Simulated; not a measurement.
**B2SbN: a single-point run**

Aim: a sound single-point run of B2SbN. The structure is shown as the input types it. The cell is built on a prototype (ordering on zincblende) and needn't be the phase found in nature.

Method: density functional or hybrid calculation with the settings of its input, plane waves.

### 1 The structure to begin with

The structure is tetragonal, space group P-4m2 (No. 115). The conventional cell has a = 3.156 Å, b = 3.156 Å, c = 4.602 Å, α = 90.00°, β = 90.00°, γ = 90.00°. Around N (site symmetry -4m2) lie 4 B at 1.78 Å. B (site symmetry 2mm) has 2 N at 1.78 Å and 2 Sb at 2.17 Å as nearest neighbours. Around Sb (site symmetry -4m2) lie 4 B at 2.17 Å.

As a file:

```
CELL_PARAMETERS angstrom
3.15631 0.00000 0.00000
0.00000 3.15631 0.00000
0.00000 0.00000 4.60164
ATOMIC_POSITIONS crystal
N 0.00000 0.00000 0.00000
B 0.00000 0.50000 0.82266
Sb 0.50000 0.50000 0.50000
B 0.50000 0.00000 0.17734
```

### 2 Running it

File input.yaml:

```yaml
crystal:
  lattice:
    - [3.1563140651, 0.0, 0.0]
    - [0.0, 3.1563140651, 0.0]
    - [0.0, 0.0, 4.6016431928]
  atoms:
    - { symbol: "N", position: [0.0, 0.0, 0.0] }
    - { symbol: B, position: [0.0, 0.5, 0.8226586167] }
    - { symbol: Sb, position: [0.5, 0.5, 0.5] }
    - { symbol: B, position: [0.5, 0.0, 0.1773413833] }
kpoints:
  mp_grid: { grid: [4, 4, 4] }
hamiltonian:
  xc: { exchange: pbe, correlation: pbe, exx: { coeff: -0.2, omega: 0.5 } }
scf:
  occupations: { method: fermi_dirac, width: 0.02 }
  n_extra_bands: 5
output:
  forces: true
  stress: true
  eigenvalues: true
```

Command:

```
> dft run input.yaml --threads 4 --pin off --max-ram 3686MiB --backend cpu --events-out ev --progress --plain --runs-dir out
```

Standard output:

```text
Error: invalid value for `hamiltonian.xc.exx.coeff`: must be finite and in (0, 1]; got -0.2
```

Run time: 0.03 s. Hardware: 4 threads of Arm Neoverse N1, shared host; peak memory 0.031 GiB.

### 3 What went wrong

The program refused the input before any cycle. It says: «invalid value for `hamiltonian.xc.exx.coeff`: must be finite and in (0, 1]; got -0.2»

The suspect setting: hamiltonian.xc.exx.coeff is -0.2. The program checks this value's range before starting, and it fails the check.

Remedy: set hamiltonian.xc.exx.coeff to 0.3.

### 4 Again, with the input mended

Changes to input.yaml since step 2:

```diff
@@ -13,3 +13,3 @@
 hamiltonian:
-  xc: { exchange: pbe, correlation: pbe, exx: { coeff: -0.2, omega: 0.5 } }
+  xc: { exchange: pbe, correlation: pbe, exx: { coeff: 0.3, omega: 0.5 } }
 scf:
```

Command:

```
> dft run input.yaml --threads 4 --pin off --max-ram 3686MiB --backend cpu --events-out ev --progress --plain --runs-dir out
```

From the output:

```text
[...]
Basis set: ecut = 420 eV, 903 PW (Γ), exchange–correlation on 48×48×64 points (8 copies of the dense FFT grid, shifted against one another)
[...]
k-points: 18 of 64 (time reversal used)
[...]
SCF iter   1: F=—  HF=-7177.237519 eV  |F-HF|=—  |Δ(HF+E_count)|=         —  Δρ=1.12e-2  dr2=5.86e-2  ethr=1.77e-3  ⟨swp⟩=6.7  Hψ=1400  notcnv=0
preconditioner: auto → Kerker (q_TF=auto, 2.482 Å⁻¹)  [metal: Δε(μ)=0.038 eV  Ē_g=11.464 eV  σ=0.020 eV  W_gap=0.43  n_scr=14 (ndim 8)  ℏωp=21.9 eV  f_vac=0.000  D(μ)=1.98/eV (n_scr^D=16)]
SCF iter   2: F=—  HF=-7177.228271 eV  |F-HF|=—  |Δ(HF+E_count)|=   9.25e-3  Δρ=5.24e-3  dr2=1.23e-2  ethr=2.26e-4  ⟨swp⟩=3.7  Hψ=721  notcnv=0  defer=2
[...]
SCF iter   4: F=—  HF=-7182.014825 eV  |F-HF|=—  |Δ(HF+E_count)|=   1.83e-9  Δρ=2.69e-6  dr2=3.80e-9  ethr=3.72e-11  ⟨swp⟩=4.3  Hψ=1002  notcnv=0  defer=3
SCF iter   5: F=-7182.014825 eV  HF=-7182.014825 eV  |F-HF|=4.18e-11  |Δ(HF+E_count)|=   1.17e-9  Δρ=4.50e-7  dr2=8.24e-11  ethr=1.34e-11  ⟨swp⟩=3.1  Hψ=672  notcnv=0
[...]
Free energy (F): -7182.014825 eV
[...]
E sigma→0 (E₀):  -7182.013987 eV
[...]
Fermi energy:    12.397156 eV
[...]
  P = ⅓ Tr σ = -1.9704 GPa (-19.704 kbar)
[...]
```

Wall time 16 s (4 threads of Arm Neoverse N1, shared host); peak memory 0.89 GiB.

### 5 Results

```
                           quantity                      value
                          first try                    refused
                              cause         value out of range
                         second try   converged, 21 SCF cycles
energy (zero set by the potentials)              -7182.0148 eV
                           pressure                  -1.97 GPa
                    gap on the mesh  none (metal on this mesh)
                      largest force                 0.226 eV/Å
```

With the input mended the run converges in 21 SCF cycles. The largest force in the second run is 0.226 eV/Å, so the atoms are not at their relaxed places.
